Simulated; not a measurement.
# The first electron to leave Cd⁶⁺

Aim: remove one electron from each of the outer sub-shells of Cd⁶⁺ ([Kr] 4d6) in turn, let the ion relax, and find the cheapest removal. The parent's configuration is the lowest that an earlier search found at this level.

Program: a radial shooting solver on a logarithmic mesh, Libxc functionals. Level of theory: scalar-relativistic Kohn-Sham, BLYP, spin-polarised, spherical densities, finite nucleus; open shells are filled with parallel spins first. These are calculated values, not measurements, unless marked.

2 further runs of the same task are left out: 2 set aside as unsound or not needed.

**1. What is computed**

| Quantity | Value |
| --- | --- |
| element | cadmium (Z = 48) |
| charge | +6 |
| electrons | 42 |
| configuration | [Kr] 4d6 |
| nuclear rms radius | 4.6087 fm |

Outer shells as boxes (Hund's rule):

Cd⁶⁺
```
[Kr] core
4d [↑↓][↑ ][↑ ][↑ ][↑ ]
```

In the logs a row gives level, spin channel, occupation and eigenvalue; Etot, Ekin, Encl (electron-nucleus), Eh (Hartree) and Exc are energies, all in hartree; err is the last residual, it the number of iterations.

**2. The parent, Cd⁶⁺**

The parent was computed earlier with the same settings: E = -5585.013278 hartree. Its outer levels (eV):

```tsv
level	occupation	energy (eV)
3d up	5	-491.86
3d down	5	-490.90
4s up	1	-200.53
4s down	1	-196.52
4p up	3	-160.33
4p down	3	-156.27
4d up	5	-100.68
4d down	1	-96.783
```

**3. Remove 4d: [Kr] 4d5**

Input:

```text
Z 48
configuration [Kr] 4d5
relativity scalar-relativistic
functional b88,lyp
spin polarised
nucleus finite rms 4.6087 fm
c 137.035999084
```

The log of the run:

```text
1s      1   1.0000        -979.39800512
2s      1   1.0000        -149.28273899
2p      1   3.0000        -134.42770226
3s      1   1.0000         -31.41835157
3p      1   3.0000         -26.54983508
3d      1   5.0000         -18.94144950
4s      1   1.0000          -8.16794769
4p      1   3.0000          -6.67497917
4d      1   5.0000          -4.44362071
1s      2   1.0000        -979.39787644
2s      2   1.0000        -149.23022304
2p      2   3.0000        -134.38746416
3s      2   1.0000         -31.39184669
3p      2   3.0000         -26.51959712
3d      2   5.0000         -18.89469508
4s      2   1.0000          -7.97178453
4p      2   3.0000          -6.47668324
4d      2   0.0000          -4.25367689
Etot -5581.1112874304135
Ekin 5808.4043708319
Encl -13312.305296952349
Eh 2073.781827782262
Exc -150.99218909222776
err 4.438037568142054e-09
it 17
```

E − E(parent) = 106.18 eV.

**4. Remove 4p: [Ar] 3d10 4s2 4p5 4d6**

Settings, as their differences from step 3:

```diff
@@ -1,3 +1,3 @@
 Z 48
-configuration [Kr] 4d5
+configuration [Ar] 3d10 4s2 4p5 4d6
 relativity scalar-relativistic
```

The log of the run:

```text
1s      1   1.0000        -979.54879592
2s      1   1.0000        -149.36840982
2p      1   3.0000        -134.52163723
3s      1   1.0000         -31.50462091
3p      1   3.0000         -26.63663906
3d      1   5.0000         -19.02398443
4s      1   1.0000          -8.22322577
4p      1   3.0000          -6.72537567
4d      1   5.0000          -4.48392519
1s      2   1.0000        -979.53831109
2s      2   1.0000        -149.31970968
2p      2   3.0000        -134.47936506
3s      2   1.0000         -31.47272661
3p      2   3.0000         -26.60039422
3d      2   5.0000         -18.97419240
4s      2   1.0000          -8.01563768
4p      2   2.0000          -6.51821946
4d      2   1.0000          -4.28980279
Etot -5578.887116325764
Ekin 5806.0533168092425
Encl -13304.750229375717
Eh 2070.660895219225
Exc -150.85109897851422
err 4.242129050275341e-09
it 17
```

E − E(parent) = 166.70 eV.

**5. Remove 4s: [Ar] 3d10 4s1 4p6 4d6**

Input:

```text
Z 48
configuration [Ar] 3d10 4s1 4p6 4d6
relativity scalar-relativistic
functional b88,lyp
spin polarised
nucleus finite rms 4.6087 fm
c 137.035999084
```

The log of the run:

```text
1s      1   1.0000        -979.58410496
2s      1   1.0000        -149.40769045
2p      1   3.0000        -134.55709132
3s      1   1.0000         -31.54741617
3p      1   3.0000         -26.67867551
3d      1   5.0000         -19.06621193
4s      1   1.0000          -8.24685404
4p      1   3.0000          -6.74613085
4d      1   5.0000          -4.50000001
1s      2   1.0000        -979.57124768
2s      2   1.0000        -149.35564576
2p      2   3.0000        -134.51490184
3s      2   1.0000         -31.51234328
3p      2   3.0000         -26.64005342
3d      2   5.0000         -19.01417404
4s      2   0.0000          -8.03460271
4p      2   3.0000          -6.53635465
4d      2   1.0000          -4.30584030
Etot -5577.389188041998
Ekin 5804.272598111026
Encl -13300.18049219938
Eh 2069.313188691052
Exc -150.79448264469454
err 2.2230931199688085e-09
it 18
```

E − E(parent) = 207.46 eV.

**6. Remove 3d: [Ar] 3d9 4s2 4p6 4d6**

Input:

```text
Z 48
configuration [Ar] 3d9 4s2 4p6 4d6
relativity scalar-relativistic
functional b88,lyp
spin polarised
nucleus finite rms 4.6087 fm
c 137.035999084
```

The log of the run:

```text
1s      1   1.0000        -980.69602648
2s      1   1.0000        -150.64911751
2p      1   3.0000        -135.79137028
3s      1   1.0000         -32.34321471
3p      1   3.0000         -27.47874525
3d      1   5.0000         -19.94649869
4s      1   1.0000          -8.37321106
4p      1   3.0000          -6.85352580
4d      1   5.0000          -4.58062091
1s      2   1.0000        -980.69495245
2s      2   1.0000        -150.52877074
2p      2   3.0000        -135.69956149
3s      2   1.0000         -32.22980245
3p      2   3.0000         -27.36129375
3d      2   4.0000         -19.80115874
4s      2   1.0000          -8.20181952
4p      2   3.0000          -6.68300756
4d      2   1.0000          -4.41840781
Etot -5566.11001761482
Ekin 5793.572889760371
Encl -13251.632992421779
Eh 2041.503021054702
Exc -149.55293600811493
err 4.339543422404297e-09
it 16
```

E − E(parent) = 514.38 eV.

**7. What came out**

```tsv
case	final configuration	Δ-SCF (eV)	−ε of the level emptied (eV)
remove 4d	[Kr] 4d5	106.18	96.783
remove 4p	[Ar] 3d10 4s2 4p5 4d6	166.70	156.27
remove 4s	[Ar] 3d10 4s1 4p6 4d6	207.46	196.52
remove 3d	[Ar] 3d9 4s2 4p6 4d6	514.38	490.90
```

**Reading.** The 4d electron leaves first, at 106.18 eV; the next cheapest, 4p, costs 166.70 eV. 4d is also the highest occupied level of the parent. NIST lists 105 eV (theoretical), between the same two configurations. Open shells are spherical and high-spin; term and fine-structure splittings are not resolved.

Run times: 5 timed runs behind this took 0.25 to 0.27 s of wall time each (median 0.26 s), on one thread (processor not recorded).
